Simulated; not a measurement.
# ZrB: the effect of functional

Crystal: ZrB.

```
Zr B
1.0
     0.00000    2.34040    2.34040
     2.34040    0.00000    2.34040
     2.34040    2.34040    0.00000
Zr B
1 1
Direct
  0.00000 0.00000 0.00000
  0.50000 0.50000 0.50000
```

The cell isn't the ideal one: volume scaled by 1.02.

Alike in all runs:

```yaml
Program: an electronic-structure code
Task: single point
Potentials_or_basis: built-in PAW
k_mesh: 10 × 10 × 10
Occupations: fermi-dirac, width 0.05 eV
Spin: no spin polarisation
```

| functional | cutoff | pressure (GPa) |
| --- | --- | --- |
| LDA | 420 eV (not typed: the program's choice for these potentials) | 19.9 |
| r2SCAN | 500 eV (not typed: the program's choice for these potentials) | 30.9 |
| PBE | 420 eV (not typed: the program's choice for these potentials) | ? |

Question: What does the run with functional PBE give?

Answer: Pressure 29.2 GPa.

Caveats: the PAW data sets come from PBE, with cores solved anew for the run's functional, which leaves a small shift of forces and pressure (some runs).

Run times: 3 timed runs behind this (inputs of 2 atoms) took 0.53 to 1.7 s of wall time each, on 2 threads of Arm Neoverse V1 or Intel Xeon Platinum 8488C (Sapphire Rapids). The hosts were shared, and the program was a development build.
